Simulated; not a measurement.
# GeP: the cost of one run

Computed with an electronic-structure code (DFT PBE, scalar-relativistic, plane waves, PAW, unless a step's input says otherwise).

## 1. The structure to begin with

Symmetry: P4/mmm, No. 123, tetragonal system. Conventional cell: a = 3.071 Å, b = 3.071 Å, c = 4.194 Å, α = 90.00°, β = 90.00°, γ = 90.00°. Around Ge (site symmetry 4/mmm) lie 8 P at 3.02 Å and 4 Ge at 3.07 Å. P (site symmetry 4/mmm) is surrounded by 8 Ge at 3.02 Å and 4 P at 3.07 Å.

Structure file:

```
Ge P
1.0
     3.07070    0.00000    0.00000
     0.00000    3.07070    0.00000
     0.00000    0.00000    4.19424
Ge P
1 1
Direct
  0.00000 0.00000 0.00000
  0.50000 0.50000 0.50000
```

The cell is invented: species swapped into a database cell of FePt (P4/mmm, No. 123), with Ge on the Fe sites and P on the Pt sites. Its size is a rough estimate.

## 2. The guess as it stands, on a coarse mesh

Contents of input.yaml:

```yaml
crystal:
  lattice:
    - [3.07070039, 0.0, 0.0]
    - [0.0, 3.07070039, 0.0]
    - [0.0, 0.0, 4.19423737]
  atoms:
    - { symbol: Ge, position: [0.0, 0.0, 0.0] }
    - { symbol: P, position: [0.5, 0.5, 0.5] }
basis:
  ecutwfc: 420
kpoints:
  mp_grid: { grid: [6, 6, 4] }
hamiltonian:
  xc: pbe
scf:
  occupations: { method: gaussian, width: 0.1 }
  lower_state_search: "off"
output:
  forces: true
  stress: true
  eigenvalues: true
```

Command:

```console
> dft run input.yaml --threads 1 --pin off --max-ram 2560MiB --backend cpu --events-out ev --progress --plain --runs-dir out
```

**Question.** How long does this run take on 1 thread of Intel Xeon Platinum 8259CL at 2.50GHz (Skylake/Cascade Lake), shared host, and how much memory does it need?

About 1.5 s, with a peak of 0.34 GiB.
